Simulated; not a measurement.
# In2Co: one candidate of a structure search

Aim: relax a trial structure of In2Co and see where it ends.

Program: an electronic-structure code. Level of theory: DFT PBE, scalar-relativistic, plane waves, PAW. These are calculated values, not measurements.

1 further run of the same task is left out (it didn't finish).

**1. Starting point**

It takes space group P6/mmm (No. 191, hexagonal). Conventional cell: a = 4.750 Å, b = 4.750 Å, c = 7.746 Å, α = 90.00°, β = 90.00°, γ = 120.00°. In (site symmetry -6m2) is surrounded by 6 In at 2.74 Å. In (site symmetry 6/mmm) has 6 In at 2.74 Å as nearest neighbours. In (site symmetry 6/mmm) is surrounded by 6 Co at 2.74 Å. Co (site symmetry -6m2) is surrounded by 3 Co at 2.74 Å and 3 In at 2.74 Å.

Structure file:

```
CELL_PARAMETERS angstrom
4.74967 0.00000 0.00000
-2.37484 4.11334 0.00000
0.00000 0.00000 7.74597
ATOMIC_POSITIONS crystal
In 0.33333 0.66667 0.00000
In 0.66667 0.33333 0.00000
In 0.00000 0.00000 0.00000
In 0.00000 0.00000 0.50000
Co 0.33333 0.66667 0.50000
Co 0.66667 0.33333 0.50000
```

A structure generator made this guess: random cell by space group and Wyckoff sites (P6/mmm, No. 191). The dimensions are guesses.

**2. The guess as it stands, on a coarse mesh**

File input.yaml:

```yaml
crystal:
  lattice:
    - [4.74967227, 0.0, 0.0]
    - [-2.37483613, 4.11333684, 0.0]
    - [0.0, 0.0, 7.74597144]
  atoms:
    - { symbol: In, position: [0.33333333, 0.66666667, 0.0] }
    - { symbol: In, position: [0.66666667, 0.33333333, 0.0] }
    - { symbol: In, position: [0.0, 0.0, 0.0] }
    - { symbol: In, position: [0.0, 0.0, 0.5] }
    - { symbol: Co, position: [0.33333333, 0.66666667, 0.5], spin: 3.0 }
    - { symbol: Co, position: [0.66666667, 0.33333333, 0.5], spin: 3.0 }
basis:
  ecutwfc: 420
kpoints:
  mp_grid: { grid: [6, 6, 2] }
hamiltonian:
  xc: pbe
scf:
  occupations: { method: gaussian, width: 0.1 }
  lower_state_search: "off"
output:
  forces: true
  stress: true
  eigenvalues: true
  populations: true
magnetization:
  spin_polarized: true
```

Launch:

```console
$ dft run input.yaml --threads 4 --pin off --max-ram 8192MiB --backend cpu --events-out ev --progress --plain --runs-dir out
```

The program printed, cut to the lines that bear on the results:

```text
[...]
SCF converged after 16 iterations
Magnetization: 3.1550 μB (44.5775 up, 41.4225 down)
Absolute magnetization: 4.1987 μB (∫|ρ↑−ρ↓|, with the PAW one-centre terms)
Spin contamination: 0.3453 ħ² per cell (⟨S²⟩ above its minimum at these occupations)
Per-site moments (μB) at R_I (Å): [(-0.01680046622350774, 1.1311676317521937), (-0.016800466223507414, 1.1311676317521937), (0.006120740187153163, 1.1311676317521937), (-0.05509381695976936, 1.1311676317521937), (1.80846085722601, 1.1311676317521937), (1.80846085722601, 1.1311676317521937)]
Free energy (F): -32637.798340 eV
[...]
E sigma→0 (E₀):  -32637.783323 eV
Entropy (-TS):   -0.030035 eV (-5.006 meV/atom)
Fermi energy:    9.232118 eV
[...]
--- Forces (eV/Å), atoms counted from 1 ---
  atom   1  In     0.00000000     0.00000000    -0.00000000
  atom   2  In     0.00000000    -0.00000000     0.00000000
  atom   3  In     0.00000000     0.00000000     0.00000000
  atom   4  In     0.00000000     0.00000000     0.00000000
  atom   5  Co    -0.00000000    -0.00000000    -0.00000000
  atom   6  Co     0.00000000     0.00000000     0.00000000
[...]
--- Stress (GPa, compression-positive) ---
        9.698869      -0.000000       0.000000
       -0.000000       9.698869      -0.000000
        0.000000      -0.000000      -5.400123
  P = ⅓ Tr σ = 4.6659 GPa (46.659 kbar)
--- Band table (eV; the first three rows and the last of 28) ---
[...]
--- Löwdin populations: 6 sites ---
  site symbol       q [e]    m [muB]
     0     In     12.9510    -0.0795
     1     In     12.9510    -0.0795
     2     In     12.9396     0.0488
     3     In     13.7214    -0.2522
     4     Co     16.5169     1.8105
     5     Co     16.5169     1.8105
  spilling = 0.004689 (of n_electrons = 86.000000)
```

Run time: 6.1 s. Hardware: 4 threads of AMD EPYC 7R43 (Zen 3), shared host; peak memory 0.69 GiB.

By site:

| atom | moment in the atom's sphere (μB) | Löwdin electrons |
| --- | --- | --- |
| In1 | -0.02 | 12.95 |
| In2 | -0.02 | 12.95 |
| In3 | 0.01 | 12.94 |
| In4 | -0.06 | 13.72 |
| Co5 | 1.81 | 16.52 |
| Co6 | 1.81 | 16.52 |

The Löwdin counts miss 0.40 of the 86 electrons, which the atomic orbitals do not span, so they are no charges.

From the probe: pressure 4.7 GPa, largest force 0.00 eV/Å, gap on this mesh none (metal). A cheap, loose relaxation comes first.

**3. A loose first relaxation**

Edit input.yaml of step 2 so:

```diff
@@ -28 +28,6 @@
   spin_polarized: true
+relax:
+  adjacent_minimum: "off"
+  f_tol: 0.04
+  max_steps: 70
+  cell: { stress_tol: 0.4 }
```

Launch:

```console
$ dft run input.yaml --threads 4 --pin off --max-ram 8192MiB --backend cpu --events-out ev --progress --plain --runs-dir out
```

The program printed:

```text
Warning: RAYON_NUM_THREADS=4 ignored (pool sized by the plan → 4); use --threads N
Engine: dft, x86_64-unknown-linux-gnu
Pseudopotentials: kind: paw
Pseudopotential: In, paw, valence charge 13, recommended cutoff 420 eV (normal), In.paw
Pseudopotential: Co, paw, valence charge 17, recommended cutoff 420 eV (normal), Co.paw
Functional definition: PBE
  parameter kappa = 0.804
  parameter beta = 0.06672455060314922
  exchange = pbe_x(kappa = kappa, mu = beta*pi^2/3)
  correlation = pbe_c(beta = beta)
Crystal: 6 atoms, lattice volume = 151.333 Å³
Basis set: ecut = 420 eV, 2947 PW (Γ), exchange–correlation on 64×64×108 points (8 copies of the dense FFT grid, shifted against one another)
Bands: 56, of which v1, the nominal top of the filled ones, is band 43 counted from 1 (42 counted from 0)
Symmetry: 24 space group operations
Space group: P6/mmm (ITA 191), of the structure as read, at distance tolerance 5.3e-5 Å
Magnetic group: BNS 191.233 (UNI 1463), of the structure as read, at distance tolerance 5.3e-5 Å
k-points: 14 of 72
Non-local potential: In, projectors of the file, l = 0: 2, l = 1: 2, l = 2: 2, l = 3: 2
Non-local potential: Co, projectors of the file, l = 0: 3, l = 1: 2, l = 2: 3, l = 3: 1
PAW form: soft (Blöchl's): semilocal exchange-correlation on the pseudo side does not see the compensation charge
PAW one-centre angular grid: In, 590 points (default); XC on 64 Gauss nodes
PAW one-centre angular grid: Co, 590 points (default); XC on 64 Gauss nodes
Initial density: superposition of atomic densities (chi_scale 0.1, normalization cell)
Starting moments: Σ|m| = 6 μB on 2 of 6 sites
Initial wavefunctions: pseudopotential atomic-orbital guess
Functional: x = pbe(κ = 0.804, μ = 0.2195149727645171), c = pbe(β = 0.06672455060314922)
SCF iter   1: F=—  HF=-32642.036895 eV  |F-HF|=—  |Δ(HF+E_count)|=         —  Δρ=2.26e-1 (↑2.58e-2 ↓2.26e-1)  dr2=9.12e1  dr2_m=2.04e1  M=0.864 μB ∫|m|=1.450 μB  β_m=0.30  ethr=3.10e-3  ⟨swp⟩=7.5  Hψ=6157  notcnv=0  defer=13
preconditioner: auto → Kerker (q_TF=auto, 2.483 Å⁻¹)  [metal: Δε(μ)=0.034 eV  Ē_g=13.222 eV  σ=0.100 eV  W_gap=0.18  n_scr=36 (ndim 8)  ℏωp=25.3 eV  f_vac=0.000  D(μ)=4.90/eV (n_scr^D=34)]
spin=Collinear: Kerker preconditioning applied to the charge; magnetization (m = ρ↑ − ρ↓) channel mixes plain (no charge-response kernel on spin).
SCF iter   2: F=—  HF=-32642.800609 eV  |F-HF|=—  |Δ(HF+E_count)|=   7.64e-1  Δρ=1.30e-1 (↑1.15e-1 ↓1.30e-1)  dr2=6.63e1  dr2_m=3.48e-1  M=6.033 μB ∫|m|=6.534 μB  β_m=0.30  ethr=3.10e-3  ⟨swp⟩=3.1  Hψ=3650  notcnv=0  defer=156
SCF iter   3: F=—  HF=-32637.988957 eV  |F-HF|=—  |Δ(HF+E_count)|=    4.81e0  Δρ=5.23e-2 (↑5.23e-2 ↓4.59e-2)  dr2=3.35e0  dr2_m=3.15e0  M=3.494 μB ∫|m|=4.296 μB  β_m=0.30  ethr=3.10e-3  ⟨swp⟩=3.0  Hψ=3363  notcnv=0  defer=155
Mixer restart at iter 3: flushing history
spin-set hold released at iteration 3 (the charge has settled, or the pull on large starting moments outlasts its swing): the magnetisation degrees of freedom join the quasi-Newton model from the next iteration; the mixer history was flushed
SCF iter   4: F=—  HF=-32637.967352 eV  |F-HF|=—  |Δ(HF+E_count)|=   2.16e-2  Δρ=3.97e-2 (↑3.62e-2 ↓3.97e-2)  dr2=2.89e0  dr2_m=1.88e0  M=3.403 μB ∫|m|=4.159 μB  β_m=0.65  ethr=3.10e-3  ⟨swp⟩=2.0  Hψ=1976  notcnv=0  defer=109
SCF iter   5: F=—  HF=-32639.512007 eV  |F-HF|=—  |Δ(HF+E_count)|=    1.54e0  Δρ=1.18e-1 (↑3.99e-2 ↓1.18e-1)  dr2=3.64e1  dr2_m=2.36e0  M=4.884 μB ∫|m|=5.511 μB  β_m=0.39  ethr=3.10e-3  ⟨swp⟩=3.1  Hψ=2220  notcnv=0  defer=109  recentre
SCF iter   6: F=—  HF=-32637.808438 eV  |F-HF|=—  |Δ(HF+E_count)|=    1.70e0  Δρ=6.29e-3 (↑2.52e-3 ↓6.29e-3)  dr2=2.05e-1  dr2_m=1.63e-2  M=3.131 μB ∫|m|=4.057 μB  β_m=0.43  ethr=3.10e-3  ⟨swp⟩=2.4  Hψ=2359  notcnv=0  defer=137
SCF iter   7: F=—  HF=-32637.795449 eV  |F-HF|=—  |Δ(HF+E_count)|=   1.30e-2  Δρ=7.64e-3 (↑1.32e-3 ↓7.64e-3)  dr2=6.88e-2  dr2_m=2.01e-2  M=3.251 μB ∫|m|=4.205 μB  β_m=0.71  ethr=2.39e-4  ⟨swp⟩=1.8  Hψ=1835  notcnv=0  defer=110
SCF iter   8: F=—  HF=-32637.803125 eV  |F-HF|=—  |Δ(HF+E_count)|=   7.68e-3  Δρ=7.57e-3 (↑2.03e-3 ↓7.57e-3)  dr2=1.24e-1  dr2_m=1.18e-2  M=3.072 μB ∫|m|=4.084 μB  β_m=0.55  ethr=8.00e-5  ⟨swp⟩=2.0  Hψ=1926  notcnv=0  defer=110
SCF iter   9: F=—  HF=-32637.800316 eV  |F-HF|=—  |Δ(HF+E_count)|=   2.81e-3  Δρ=5.05e-3 (↑1.33e-3 ↓5.05e-3)  dr2=5.62e-2  dr2_m=5.41e-3  M=3.104 μB ∫|m|=4.119 μB  β_m=0.77  ethr=8.00e-5  ⟨swp⟩=1.1  Hψ=1510  notcnv=0  defer=100
SCF iter  10: F=—  HF=-32637.799000 eV  |F-HF|=—  |Δ(HF+E_count)|=   1.32e-3  Δρ=2.39e-3 (↑6.07e-4 ↓2.39e-3)  dr2=1.32e-2  dr2_m=1.20e-3  M=3.124 μB ∫|m|=4.154 μB  β_m=0.61  ethr=6.53e-5  ⟨swp⟩=1.0  Hψ=1457  notcnv=0  defer=100
SCF iter  11: F=—  HF=-32637.798319 eV  |F-HF|=—  |Δ(HF+E_count)|=   6.81e-4  Δρ=1.39e-4 (↑6.44e-5 ↓1.39e-4)  dr2=3.18e-5  dr2_m=9.17e-6  M=3.152 μB ∫|m|=4.188 μB  β_m=0.77  ethr=1.54e-5  ⟨swp⟩=1.2  Hψ=1648  notcnv=0  defer=102
SCF iter  12: F=—  HF=-32637.798338 eV  |F-HF|=—  |Δ(HF+E_count)|=   1.89e-5  Δρ=8.60e-5 (↑8.60e-5 ↓7.87e-5)  dr2=5.08e-5  dr2_m=5.99e-7  M=3.152 μB ∫|m|=4.189 μB  β_m=0.89  ethr=3.70e-8  ⟨swp⟩=2.0  Hψ=1864  notcnv=0  defer=102
SCF iter  13: F=—  HF=-32637.798341 eV  |F-HF|=—  |Δ(HF+E_count)|=   3.24e-6  Δρ=1.14e-4 (↑3.71e-5 ↓1.14e-4)  dr2=3.39e-5  dr2_m=2.26e-6  M=3.153 μB ∫|m|=4.192 μB  β_m=0.83  ethr=3.70e-8  ⟨swp⟩=1.9  Hψ=1587  notcnv=0  defer=102
SCF iter  14: F=—  HF=-32637.798340 eV  |F-HF|=—  |Δ(HF+E_count)|=   1.38e-6  Δρ=1.24e-5 (↑3.32e-6 ↓1.24e-5)  dr2=2.07e-7  dr2_m=6.85e-8  M=3.155 μB ∫|m|=4.194 μB  β_m=0.90  ethr=3.70e-8  ⟨swp⟩=1.4  Hψ=1478  notcnv=0  defer=102
SCF iter  15: F=—  HF=-32637.798340 eV  |F-HF|=—  |Δ(HF+E_count)|=   1.01e-7  Δρ=1.54e-5 (↑4.18e-6 ↓1.54e-5)  dr2=5.18e-7  dr2_m=4.99e-8  M=3.155 μB ∫|m|=4.194 μB  β_m=0.90  ethr=1.16e-10  ⟨swp⟩=11.0  Hψ=6314  notcnv=0
SCF iter  16: F=-32637.798340 eV  HF=-32637.798340 eV  |F-HF|=6.48e-9  |Δ(HF+E_count)|=   1.60e-8  Δρ=1.96e-6 (↑6.38e-7 ↓1.96e-6)  dr2=1.01e-8  dr2_m=8.94e-10  M=3.155 μB ∫|m|=4.194 μB  ethr=1.16e-10  ⟨swp⟩=2.0  Hψ=4568  notcnv=0
SCF 1 converged in 16 iterations: F = -32637.798340 eV  dr2 = 1.01e-8
relax step   1: F+E_penalty+E_count = -32637.79834005 eV  Δ(F+E_penalty+E_count) = +0.000e0 eV  max|allowed force component| = 2.337e-18 eV/Å  Δτ_max = 0.0000 Å  P = +4.666 GPa  Ω = 151.333 Å³  (16 SCF iters, dr2 threshold 1.00e-7 eV, accepted)
[... from here on, the SCF cycles and remarks between the steps are left out ...]
relax step   2: F+E_penalty+E_count = -32638.51720853 eV  Δ(F+E_penalty+E_count) = -7.189e-1 eV  max|allowed force component| = 9.059e-18 eV/Å  Δτ_max = 0.0000 Å  P = -0.712 GPa  Ω = 156.041 Å³  energy of the carried Pulay correction = -2.072e-3 eV  (13 SCF iters, dr2 threshold 6.00e-7 eV, accepted)
relax step   3: F+E_penalty+E_count = -32638.90469296 eV  Δ(F+E_penalty+E_count) = -3.875e-1 eV  max|allowed force component| = 8.770e-18 eV/Å  Δτ_max = 0.0000 Å  P = -1.515 GPa  Ω = 150.916 Å³  energy of the carried Pulay correction = -2.370e-4 eV  (11 SCF iters, dr2 threshold 6.00e-7 eV, accepted)
relax step   4: F+E_penalty+E_count = -32639.30445164 eV  Δ(F+E_penalty+E_count) = -3.998e-1 eV  max|allowed force component| = 2.506e-17 eV/Å  Δτ_max = 0.0000 Å  P = -1.898 GPa  Ω = 144.936 Å³  energy of the carried Pulay correction = +2.029e-3 eV  (9 SCF iters, dr2 threshold 6.00e-7 eV, accepted)
relax step   5: F+E_penalty+E_count = -32639.63753828 eV  Δ(F+E_penalty+E_count) = -3.331e-1 eV  max|allowed force component| = 2.641e-17 eV/Å  Δτ_max = 0.0000 Å  P = -1.304 GPa  Ω = 137.913 Å³  energy of the carried Pulay correction = +4.859e-3 eV  (11 SCF iters, dr2 threshold 6.00e-7 eV, accepted)
relax step   6: F+E_penalty+E_count = -32639.80027343 eV  Δ(F+E_penalty+E_count) = -1.627e-1 eV  max|allowed force component| = 2.255e-17 eV/Å  Δτ_max = 0.0000 Å  P = -0.228 GPa  Ω = 131.712 Å³  energy of the carried Pulay correction = +7.455e-3 eV  (14 SCF iters, dr2 threshold 6.00e-7 eV, accepted)
relax step   7: F+E_penalty+E_count = -32639.81554430 eV  Δ(F+E_penalty+E_count) = -1.527e-2 eV  max|allowed force component| = 3.238e-17 eV/Å  Δτ_max = 0.0000 Å  P = +0.126 GPa  Ω = 130.393 Å³  energy of the carried Pulay correction = +8.003e-3 eV  (10 SCF iters, dr2 threshold 6.00e-7 eV, accepted)
relax step   8: F+E_penalty+E_count = -32639.82081597 eV  Δ(F+E_penalty+E_count) = -5.272e-3 eV  max|allowed force component| = 1.927e-17 eV/Å  Δτ_max = 0.0000 Å  P = +0.234 GPa  Ω = 130.393 Å³  stress off target by 2.75e-1 GPa  SCF on the basis re-selected at this cell (its energy is not comparable with the rows above)  (10 SCF iters)
basis re-selected at this cell: Δ(F+E_penalty+E_count) = -5.272e-3 eV, ΔP = +0.109 GPa vs the last step (what re-selecting the basis moved, of the pressure what is left beyond the Pulay correction that the steps carried, after the strain that the cell walked since its last selection, with what the two solves' SCF thresholds leave and, on support functions, any second-order correction that the steps lacked; it is no measure of the basis error at this ecutwfc). The dense FFT grid was sized anew with the basis: this SCF ran on 36×36×40 points, the steps before it on 32×32×54, so part of this shift can come from that change (see relax.cell in the input reference). This SCF's stress stands 2.75e-1 GPa from its target on what of the cell is left free (relax.cell.stress_tol is 4.00e-1 GPa) and its largest allowed force component is 1.93e-17 eV/Å (relax.f_tol is 4.00e-2 eV/Å): within both
SCF converged after 10 iterations
Magnetization: 3.5044 μB (44.7522 up, 41.2478 down)
Absolute magnetization: 4.1205 μB (∫|ρ↑−ρ↓|, with the PAW one-centre terms)
Spin contamination: 0.2610 ħ² per cell (⟨S²⟩ above its minimum at these occupations)
Per-site moments (μB) at R_I (Å): [(0.0037221285000932284, 1.1816693110870684), (0.003722128500093273, 1.1816693110870684), (0.03566225114205291, 1.1816693110870684), (-0.01804923394759185, 1.1816693110870684), (1.8117167023359206, 1.1816693110870684), (1.8117167023359209, 1.1816693110870684)]
Free energy (F): -32639.820816 eV
Harris-Foulkes:  -32639.820816 eV  (|F-HF|=3.35e-10)
Internal energy: -32639.779231 eV  (E = F + TS)
E sigma→0 (E₀):  -32639.800024 eV
Entropy (-TS):   -0.041585 eV (-6.931 meV/atom)
Fermi energy:    11.122657 eV
--- Per-component energies (eV) ---
  E_band       = -782.407560
  E_kinetic    = 1866.588327
  E_local      = -11795.137920  (includes V_loc(G=0)·N_el)
  E_nonlocal   = 2391.654287
  E_hartree    = 4876.150668
  E_xc         = -1175.477287
  E_vxc        = -801.824974  (∫ρ·V_xc dr)
  E_paw        = -19652.464948  (= ΣΔE_a)
  E_vpaw       = -2195.990883  (= ΣTr[D̂ρ^β])
  E_aug_tail   = 0.000231  (compensation charges beyond the density's cutoff)
  E_ewald      = -9151.092590
  E_smearing   = -0.041585  (= −TS)
  E_closure    = 0.000000  (closes the sum)
  Σ components = -32639.820816   (vs F -32639.820816, Δ=0.00e0)
--- Forces (eV/Å), atoms counted from 1 ---
  atom   1  In    -0.00000000     0.00000000     0.00000000
  atom   2  In     0.00000000    -0.00000000     0.00000000
  atom   3  In     0.00000000     0.00000000     0.00000000
  atom   4  In     0.00000000    -0.00000000     0.00000000
  atom   5  Co     0.00000000    -0.00000000     0.00000000
  atom   6  Co    -0.00000000     0.00000000     0.00000000
  max |Σ_I F_I| component: 4.63e-18 eV/Å
--- Stress (GPa, compression-positive) ---
        0.275139      -0.000000       0.000000
       -0.000000       0.275139       0.000000
        0.000000       0.000000       0.152978
  P = ⅓ Tr σ = 0.2344 GPa (2.344 kbar)
--- Band table (eV; the first three rows and the last of 28) ---
  k-point 0 ↑: bands = ["-84.5515", "-84.5492", "-47.8520", "-47.8520", "-47.8438", "-47.8411", "-47.8366", "-47.8366", "-4.1658", "-3.8180", "-3.8180", "-3.7714", "-3.7714", "-3.7060", "-3.6109", "-3.6109", "-3.5751", "-3.5751", "-3.5611", "-3.5611", "-3.3613", "-3.3120", "-3.3120", "-3.0936", "-3.0936", "-3.0909", "-3.0909", "-2.9817", "1.4332", "6.0461", "7.6199", "8.4420", "8.5095", "8.5095", "8.9749", "8.9749", "9.0085", "9.0085", "9.1026", "9.3780", "9.3780", "9.8143", "10.7447", "10.7447", "10.7511", "10.7511", "10.8483", "13.2034", "14.3678", "14.6696", "14.6696", "15.1152", "15.4792", "15.4792", "16.9163", "17.9930"]
[... 3 lines left out ...]
--- Relaxed structure (7 steps of the walk, 7 accepted, 1 SCFs on fresh bases) ---
  F+E_penalty+E_count = -32639.82081597 eV   max|allowed force component| = 1.927e-17 eV/Å   (the final SCF, on the basis selected at the relaxed cell)
  cell:  # Å, volume = 130.3930 Å³
    - [5.126379944219171, -3.1157064108451434e-9, 2.9559898111285037e-43]
    - [-2.563189969411305, 4.439575262702709, -4.211994823050225e-34]
    - [0.0, -7.231896819183984e-34, 5.72930575072518]
  atoms:
    - { symbol: In, position: [0.3333333333333334, 0.6666666666666669, -1.1961769543169226e-35] }
    - { symbol: In, position: [0.6666666666666667, 0.33333333333333337, 4.484487738651378e-36] }
    - { symbol: In, position: [3.931256575970335e-35, 7.836114272636414e-35, -5.301458888588732e-37] }
    - { symbol: In, position: [-6.452692044579115e-35, -6.015274444061006e-35, 0.5] }
    - { symbol: Co, position: [0.3333333333333334, 0.6666666666666669, 0.5] }
    - { symbol: Co, position: [0.6666666666666667, 0.33333333333333337, 0.5] }
--- Löwdin populations: 6 sites ---
  site symbol       q [e]    m [muB]
     0     In     13.0942    -0.0143
     1     In     13.0942    -0.0143
     2     In     13.0747     0.0846
     3     In     13.4365    -0.1059
     4     Co     16.4835     1.8142
     5     Co     16.4835     1.8142
  spilling = 0.003876 (of n_electrons = 86.000000)
```

Run time: 48 s. Hardware: 4 threads of AMD EPYC 7R43 (Zen 3), shared host; peak memory 0.67 GiB.

Step by step:

```csv
step,energy from step 1 (eV/cell),largest force component (eV/Å),pressure (GPa),volume (Å³)
1,0.0000,0.0000,4.67,151.33
2,-0.7189,0.0000,-0.71,156.04
3,-1.1064,0.0000,-1.51,150.92
4,-1.5061,0.0000,-1.90,144.94
5,-1.8392,0.0000,-1.30,137.91
6,-2.0019,0.0000,-0.23,131.71
7,-2.0172,0.0000,0.13,130.39
8,-2.0225,0.0000,0.23,130.39
```

Step 1 is the start. Step 8 repeats the geometry before it on a plane-wave basis chosen anew for that cell, so its energy need not be comparable with the rows above.

|  | before | after | change |
| --- | --- | --- | --- |
| a (Å) | 4.750 | 5.126 | +7.9 % |
| b (Å) | 4.750 | 5.126 | +7.9 % |
| c (Å) | 7.746 | 5.729 | -26.0 % |
| volume (Å³/atom) | 25.22 | 21.73 | -13.8 % |
| shortest distance (Å) | 2.742 | 2.865 | +4.5 % |
| space group (0.01 Å) | P6/mmm | P6/mmm | same |

The run keeps the 24 symmetry operations of the start, so it could not have lowered the symmetry.

Site by site:

| atom | moment in the atom's sphere (μB) | Löwdin electrons |
| --- | --- | --- |
| In1 | 0.00 | 13.09 |
| In2 | 0.00 | 13.09 |
| In3 | 0.04 | 13.07 |
| In4 | -0.02 | 13.44 |
| Co5 | 1.81 | 16.48 |
| Co6 | 1.81 | 16.48 |

The Löwdin counts miss 0.33 of the 86 electrons, which the atomic orbitals do not span, so they are no charges.

[end of part 1 of 2]
